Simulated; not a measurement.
**MgHg2F3: a trial structure relaxed**

The task: take a trial cell of MgHg2F3 to zero force and stress.

Computed with an electronic-structure code (DFT PBE, scalar-relativistic, plane waves, PAW, unless a step's input says otherwise).

## (1) Starting point

Symmetry: P6/mmm, No. 191, hexagonal system. Conventional cell: a = 5.479 Å, b = 5.479 Å, c = 4.204 Å, α = 90.00°, β = 90.00°, γ = 120.00°. Around Mg (site symmetry 6/mmm) lie 6 Hg at 3.16 Å and 12 F at 3.45 Å. Hg (site symmetry -6m2) is surrounded by 6 F at 2.63 Å. Around F (site symmetry mmm) lie 4 Hg at 2.63 Å and 4 Mg at 3.45 Å.

As a file:

```xyz
6
Lattice="5.4787 0.0000 0.0000 -2.7394 4.7447 0.0000 0.0000 0.0000 4.2041" Properties=species:S:1:pos:R:3 pbc="T T T"
Mg    0.0000    0.0000    0.0000
Hg    0.0000    3.1631    0.0000
Hg    2.7394    1.5816    0.0000
F     2.7394    0.0000    2.1021
F     1.3697    2.3724    2.1021
F    -1.3697    2.3724    2.1021
```

Recipe of the guess: species swapped into a database cell of LaAl3Pd2 (P6/mmm, No. 191), with Mg on the La sites, F on the Al sites and Hg on the Pd sites. Its size is a rough estimate.

## (2) Probe: one point on a coarse mesh

The input, input.yaml:

```yaml
crystal:
  lattice:
    - [5.4787348, 0.0, 0.0]
    - [-2.7393674, 4.74472351, 0.0]
    - [0.0, 0.0, 4.20410037]
  atoms:
    - { symbol: Mg, position: [0.0, 0.0, 0.0] }
    - { symbol: Hg, position: [0.33333333, 0.66666667, 0.0] }
    - { symbol: Hg, position: [0.66666667, 0.33333333, 0.0] }
    - { symbol: F, position: [0.5, 0.0, 0.5] }
    - { symbol: F, position: [0.5, 0.5, 0.5] }
    - { symbol: F, position: [0.0, 0.5, 0.5] }
basis:
  ecutwfc: 420
kpoints:
  mp_grid: { grid: [6, 6, 4] }
hamiltonian:
  xc: pbe
scf:
  occupations: { method: gaussian, width: 0.1 }
  lower_state_search: "off"
output:
  forces: true
  stress: true
  eigenvalues: true
```

Command:

```console
$ dft run input.yaml --threads 1 --pin off --max-ram 2048MiB --backend cpu --events-out ev --progress --plain --runs-dir out
```

Output, shortened:

```text
[...]
SCF converged after 7 iterations
Free energy (F): -31972.544379 eV
[...]
E sigma→0 (E₀):  -31972.540187 eV
Entropy (-TS):   -0.008385 eV (-1.397 meV/atom)
Fermi energy:    7.380786 eV
[...]
--- Forces (eV/Å), atoms counted from 1 ---
  atom   1  Mg     0.00000000     0.00000000     0.00000000
  atom   2  Hg    -0.00000000    -0.00000000    -0.00000000
  atom   3  Hg    -0.00000000     0.00000000     0.00000000
  atom   4  F     -0.00000000    -0.00000000     0.00000000
  atom   5  F      0.00000000     0.00000000     0.00000000
  atom   6  F      0.00000000     0.00000000     0.00000000
[...]
--- Stress (GPa, compression-positive) ---
       -0.627857       0.000000      -0.000000
        0.000000      -0.627857      -0.000000
       -0.000000      -0.000000      -7.141851
  P = ⅓ Tr σ = -2.7992 GPa (-27.992 kbar)
--- Band table (eV; the first three rows and the last of 21) ---
[...]
```

Wall time 4 s (1 thread of Arm Neoverse V2, shared host); peak memory 0.38 GiB.

From the probe: pressure -2.8 GPa, largest force 0.00 eV/Å, gap on this mesh none (metal). The relaxation goes to the converged mesh at once.

(Continued in part 2 of 3.)
